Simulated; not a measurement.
# WSe2: the cost of one run

Computed with an electronic-structure code (DFT PBE+D3(BJ), scalar-relativistic, plane waves, PAW, unless a step's input says otherwise).

6 further runs of the same task are left out: 1 that didn't finish, 5 set aside as unsound or not needed.

## Step 1: The system as given

It takes space group P-3m1 (No. 164, trigonal). Conventional cell: a = 3.244 Å, b = 3.244 Å, c = 32.000 Å, α = 90.00°, β = 90.00°, γ = 120.00°. W (site symmetry -3m) is surrounded by 6 Se at 2.56 Å. Around Se (site symmetry 3m) lie 3 W at 2.56 Å.

Structure file:

```cif
data_structure
_symmetry_space_group_name_H-M 'P 1'
_symmetry_Int_Tables_number 1
_cell_length_a 3.2438
_cell_length_b 3.2438
_cell_length_c 32.0000
_cell_angle_alpha 90.000
_cell_angle_beta 90.000
_cell_angle_gamma 120.000
_cell_volume 291.60
loop_
_atom_site_label
_atom_site_type_symbol
_atom_site_fract_x
_atom_site_fract_y
_atom_site_fract_z
_atom_site_occupancy
W1 W 0.00000 0.00000 0.50000 1
Se1 Se 0.33333 0.66667 0.55435 1
Se2 Se 0.66667 0.33333 0.44565 1
```

This sheet was relaxed beforehand with the same method; its gap on the mesh is none (metal).

## Step 3: Setting up the map

Atoms count from 1 in the order of the input.

The upper layer of a bilayer is slid over the lower one; relaxed at each slide: the heights of all atoms; the origin of the map has Se6 above Se2.

First coordinate, slide of the upper layer along the first cell vector, from Se6 above Se2: 6 values from 0.000 to 0.833, periodic. Second coordinate, slide of the upper layer along the second cell vector, from Se6 above Se2: 6 values from 0.000 to 0.833, periodic.

Relaxed at each point: the heights of all atoms. Points are written as (first, second).

The two vectors of the plane (Å): (3.244, 0.000, 0.000); (-1.622, 2.809, 0.000).

(The set-up runs are not shown.)

## Step 4: The run at (0/6, 0/6) of the map's two axes

File input.yaml:

```yaml
crystal:
  lattice:
    - [3.2437932407, 0.0, 0.0]
    - [-1.6218966203, 2.8092073511, 0.0]
    - [0.0, 0.0, 24.4567228119]
  atoms:
    - { symbol: W, position: [0.0, 0.0, 0.2551110691] }
    - { symbol: Se, position: [0.3333333333, 0.6666666667, 0.3262236509] }
    - { symbol: Se, position: [0.6666666667, 0.3333333333, 0.1839984872] }
    - { symbol: W, position: [-0.3333333333, 0.3333333333, 0.5366844205] }
    - { symbol: Se, position: [0.0, 1.0, 0.6077970023] }
    - { symbol: Se, position: [0.3333333333, 0.6666666667, 0.4655718386] }
basis:
  ecutwfc: 420
kpoints:
  mp_grid: { grid: [12, 12, 1] }
hamiltonian:
  xc: pbe
  dispersion: d3bj
scf:
  occupations: { method: gaussian, width: 0.1 }
output:
  forces: true
  eigenvalues: true
relax:
  adjacent_minimum: "off"
  f_tol: 0.003
  max_steps: 20
  constraints: [{ site: 2 }, { sites: [0, 1, 3, 4, 5], fix: xy }]
efield:
  axis: 3
  dipole_correction: true
  ramp_width: 0.04
```

On the command line:

```bash
$ dft run input.yaml --threads 1 --pin off --max-ram 3072MiB --backend cpu --events-out ev --progress --plain --runs-dir out
```

What time and memory should one allow on 1 thread of AMD EPYC 9R45 (Zen 5), shared host?

About 42 s, with a peak of 0.56 GiB.
